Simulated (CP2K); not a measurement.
# C2H8SSi2 (SMILES C1[SiH2]CS[SiH2]1) at MNDO

What is the vertical electron affinity of C2H8SSi2 at MNDO? 

Program for the calculation: CP2K 2026.2.

3 further runs of the same task are left out: 3 set aside as unsound or not needed.

### Step 1. Starting point

C2H8SSi2 has 13 atoms, charge 0, and is taken as a singlet. As SMILES, `C1[SiH2]CS[SiH2]1`. The shape comes from a force field and isn't a relaxed structure. This is one conformer, not always the lowest.

Bond lengths: C1–Si2 1.827 Å, Si2–C3 1.835 Å, C3–S4 1.918 Å, C1–Si5 1.809 Å, S4–Si5 2.172 Å, C1–H6 1.154 Å, C1–H7 1.112 Å, Si2–H8 1.439 Å, Si2–H9 1.449 Å, C3–H10 1.103 Å, C3–H11 1.107 Å, Si5–H12 1.464 Å, Si5–H13 1.509 Å. Some angles: C1–Si2–C3 107.3°, Si2–C1–Si5 104.0°, Si2–C3–S4 108.2°, C3–S4–Si5 97.6°, C1–Si5–S4 106.4°, C1–Si2–H8 111.4°, C1–Si2–H9 108.6°, C3–Si2–H8 110.8°, C3–Si2–H9 110.1°, Si2–C1–H6 111.3°.

### Step 2. Energy and forces at MNDO

File calc.inp:

```
&FORCE_EVAL
    METHOD Quickstep
    &DFT
        &QS
            METHOD MNDO
            EPS_DEFAULT 1.0E-10
            &SE
                &COULOMB
                    CUTOFF [angstrom] 50
                    RC_RANGE [angstrom] 0
                &END COULOMB
                &EXCHANGE
                    CUTOFF [angstrom] 50
                    RC_RANGE [angstrom] 0
                &END EXCHANGE
            &END SE
        &END QS
        ! cluster boundary conditions
        &POISSON
            PERIODIC NONE
            POISSON_SOLVER ANALYTIC
        &END POISSON
        &SCF
            SCF_GUESS ATOMIC
            EPS_SCF 1.0E-06
            MAX_SCF 30
            &OT
                MINIMIZER DIIS
                PRECONDITIONER FULL_ALL
            &END OT
            &OUTER_SCF
                EPS_SCF 1.0E-06
                MAX_SCF 8
            &END OUTER_SCF
        &END SCF
        ! extra output
        &PRINT
            &MOMENTS
                PERIODIC F
                REFERENCE COM
                MAX_MOMENT 1
            &END MOMENTS
            &MO_CUBES
                NLUMO 1
                NHOMO -1
                WRITE_CUBE F
            &END MO_CUBES
            &HIRSHFELD OFF
            &END HIRSHFELD
        &END PRINT
    &END DFT
    &SUBSYS
        ! box in angstrom
        &CELL
            ABC 20.3 20.8 20.1
            PERIODIC NONE
        &END CELL
        &COORD
            UNIT bohr
            C     -1.0903720     1.5601579    -1.5063007
            Si    -1.5234972    -1.7226743    -0.5283674
            C      0.0306136    -2.0968401     2.5479177
            S      3.0694821    -0.1230212     2.5310992
            Si     2.1624136     2.2374357    -0.7022222
            H     -2.4655257     2.8865567    -0.4541012
            H     -1.5057338     1.9163713    -3.5351107
            H     -4.1598541    -2.3712283    -0.3637723
            H     -0.3407176    -3.3487837    -2.3861572
            H     -1.1175840    -1.4458295     4.1600431
            H      0.5939409    -4.0640450     2.9855783
            H      3.9140007     1.5229303    -2.7213946
            H      2.4713838     4.9835857     0.0005669
        &END COORD
        &TOPOLOGY
            &CENTER_COORDINATES
            &END CENTER_COORDINATES
        &END TOPOLOGY
    &END SUBSYS
    &PRINT
        &FORCES ON
        &END FORCES
    &END PRINT
&END FORCE_EVAL

&GLOBAL
    PROJECT_NAME calc
    RUN_TYPE ENERGY_FORCE
    PRINT_LEVEL MEDIUM
&END GLOBAL
```

Run with:

```sh
$ OMP_NUM_THREADS=1 cp2k.psmp calc.inp > calc.out
```

Output (excerpt; [...] marks lines left out):

```text
CP2K| version string:                                       CP2K version 2026.2
[...]
 GLOBAL| Method name                                                        CP2K
[...]
 GLOBAL| Run type                                                   ENERGY_FORCE
[...]
                             - Atoms:                                         13
[...]
                             - Spherical basis functions:                     28
[...]
 Number of electrons:                                                         30
[...]
     1 OT DIIS     0.15E+00    0.0     0.30140505       -22.8028156909 -2.28E+01
[...]
     9 OT DIIS     0.15E+00    0.0     0.00000050       -28.4276211802 -3.28E-10
  *** SCF run converged in     9 steps ***
  Core-core repulsion energy [eV]:                           2050.03427024418443
  Core Hamiltonian energy [eV]:                             -1171.19663069794365
  Two-electron integral energy [eV]:                        -3304.78510321922431
  Electronic energy [eV]:                                   -2823.58918230755626
  Total energy [eV]:                                         -773.55491206337149
  Atomic reference energy [eV]:                               773.11833347883794
  Heat of formation [kcal/mol]:                               -10.06774212868388
[...]
 SE_DIPOLE| Moment [Debye]          2.20049707      -0.46045661       1.83689939
 SE_DIPOLE| Derivative [a.u.]       0.00000000       0.00000000       0.00000000
 *** WARNING in qs_scf_post_se.F:140 :: Printing of MO cube files not ***
 *** implemented for Semi-Empirical method.                           ***
 ENERGY| Total FORCE_EVAL ( QS ) energy [hartree]            -28.427621180227874
 FORCES| Atomic forces [hartree/bohr]
 FORCES|   Atom     x               y               z               |f|
 FORCES|      1 -6.10076338E-03  5.86124152E-03  1.90778047E-02   2.08695016E-02
 FORCES|      2 -1.46332544E-02 -1.23975746E-02 -9.95572937E-03   2.16089920E-02
 FORCES|      3  5.80578650E-02  3.74861097E-02 -9.91481892E-03   6.98156697E-02
 FORCES|      4 -7.83728118E-02 -2.70464855E-02 -2.35957669E-02   8.62007554E-02
 FORCES|      5  2.47025056E-02  2.68412191E-02  6.67800930E-03   3.70845067E-02
 FORCES|      6  2.08696918E-02 -2.05222785E-02 -1.42962417E-02   3.25743837E-02
 FORCES|      7  2.26799285E-03 -4.43725331E-03  7.21888526E-03   8.77184774E-03
 FORCES|      8  2.22877697E-02  5.10028148E-03 -3.44091934E-04   2.28664809E-02
 FORCES|      9 -1.05710506E-02  1.40128186E-02  1.73151656E-02   2.46560572E-02
 FORCES|     10  2.64161127E-03  2.46271424E-03 -1.63085823E-03   3.96267209E-03
 FORCES|     11  1.69902292E-03  6.09539038E-03 -3.06111620E-03   7.02928839E-03
 FORCES|     12 -2.00266201E-02  8.71732240E-03  2.24659956E-02   3.13333398E-02
 FORCES|     13 -2.82195866E-03 -4.21735056E-02 -9.95723730E-03   4.34248154E-02
[...]
```

Wall time 0.6 s (1 thread of Arm Neoverse V1, shared host).

### Step 3. The doublet anion, same level

File run.inp:

```
&GLOBAL
 PROJECT_NAME run
 RUN_TYPE ENERGY_FORCE
 PRINT_LEVEL MEDIUM
&END GLOBAL

&FORCE_EVAL
 METHOD QS
 &DFT
  CHARGE -1
  MULTIPLICITY 2
  UKS T
  # Quickstep
  &QS
   METHOD MNDO
   EPS_DEFAULT 1.0E-10
   &SE
    &COULOMB
     CUTOFF [angstrom] 50
     RC_RANGE [angstrom] 0
    &END COULOMB
    &EXCHANGE
     CUTOFF [angstrom] 50
     RC_RANGE [angstrom] 0
    &END EXCHANGE
   &END SE
  &END QS
  # isolated system
  &POISSON
   PERIODIC NONE
   POISSON_SOLVER ANALYTIC
  &END POISSON
  &SCF
   SCF_GUESS ATOMIC
   EPS_SCF 1.0E-06
   MAX_SCF 100
   ADDED_MOS 2
   &DIAGONALIZATION
    ALGORITHM STANDARD
   &END DIAGONALIZATION
   &MIXING
    METHOD DIRECT_P_MIXING
    ALPHA 0.4
   &END MIXING
  &END SCF
  # extra output
  &PRINT
   &MOMENTS
    PERIODIC F
    REFERENCE COM
    MAX_MOMENT 1
   &END MOMENTS
   &MO ON
    ENERGIES T
    OCCUPATION_NUMBERS T
    NDIGITS 6
    &EACH
     QS_SCF 0
    &END EACH
    ADD_LAST NUMERIC
   &END MO
   &HIRSHFELD OFF
   &END HIRSHFELD
  &END PRINT
 &END DFT
 # atoms, cell and kinds
 &SUBSYS
  &CELL
   ABC 20.3 20.8 20.1
   PERIODIC NONE
  &END CELL
  &COORD
   UNIT bohr
   C     -1.0903720     1.5601579    -1.5063007
   Si    -1.5234972    -1.7226743    -0.5283674
   C      0.0306136    -2.0968401     2.5479177
   S      3.0694821    -0.1230212     2.5310992
   Si     2.1624136     2.2374357    -0.7022222
   H     -2.4655257     2.8865567    -0.4541012
   H     -1.5057338     1.9163713    -3.5351107
   H     -4.1598541    -2.3712283    -0.3637723
   H     -0.3407176    -3.3487837    -2.3861572
   H     -1.1175840    -1.4458295     4.1600431
   H      0.5939409    -4.0640450     2.9855783
   H      3.9140007     1.5229303    -2.7213946
   H      2.4713838     4.9835857     0.0005669
  &END COORD
  &TOPOLOGY
   &CENTER_COORDINATES
   &END CENTER_COORDINATES
  &END TOPOLOGY
 &END SUBSYS
 &PRINT
  &FORCES ON
  &END FORCES
 &END PRINT
&END FORCE_EVAL
```

Run with:

```sh
$ OMP_NUM_THREADS=1 cp2k.psmp -i run.inp > run.out 2>&1
```

Output (excerpt; [...] marks lines left out):

```text
CP2K| version string:                                       CP2K version 2026.2
[...]
 GLOBAL| Method name                                                        CP2K
[...]
 GLOBAL| Run type                                                   ENERGY_FORCE
[...]
                             - Atoms:                                         13
[...]
                             - Spherical basis functions:                     28
[...]
 Number of electrons:                                                         16
[...]
     1 P_Mix/Diag. 0.40E+00    0.0     0.42044300       -21.6781076054 -2.17E+01
[...]
    27 DIIS/Diag.  0.37E-06    0.0     0.00000099       -28.4265629121  5.40E-13
  *** SCF run converged in    27 steps ***
  Core-core repulsion energy [eV]:                           2050.03427024418443
  Core Hamiltonian energy [eV]:                             -1191.59698765337748
  Two-electron integral energy [eV]:                        -3263.92679543102122
  Electronic energy [eV]:                                   -2823.56038536888855
  Total energy [eV]:                                         -773.52611512470378
  Atomic reference energy [eV]:                               773.11833347883794
  Heat of formation [kcal/mol]:                                -9.40366889451069
[...]
 SE_DIPOLE| Moment [Debye]          4.09974250       1.53104866       1.71936016
 SE_DIPOLE| Derivative [a.u.]       0.00000000       0.00000000       0.00000000
 ENERGY| Total FORCE_EVAL ( QS ) energy [hartree]            -28.426562912142764
[...]
```

Run time: 0.34 s. Hardware: 1 thread of Arm Neoverse V1, shared host.

### Step 4. Outcome

At MNDO:

| quantity | value |
| --- | --- |
| singlet C2H8SSi2: total energy | -28.42762 Eh |
| singlet C2H8SSi2: dipole moment | 2.90 D |
| singlet C2H8SSi2: heat of formation at this unrelaxed shape | -10.1 kcal/mol |
| singlet C2H8SSi2: largest force on an atom | 4.433 eV/Å |
| doublet anion: total energy | -28.42656 Eh |
| doublet anion: HOMO energy (highest over α and β) | -0.39 eV |
| doublet anion: LUMO energy (lowest over α and β) | 5.96 eV |
| doublet anion: heat of formation at this unrelaxed shape | -9.4 kcal/mol |
| doublet anion: largest force on an atom | 4.556 eV/Å |
| vertical electron affinity (to the doublet anion) | -0.029 eV |

In words: The anion lies 0.03 eV (2.8 kJ/mol) above the neutral: the electron isn't bound at this level. The largest force (singlet C2H8SSi2) is 4.43 eV/Å: the shape isn't a stationary point for this species at this level.
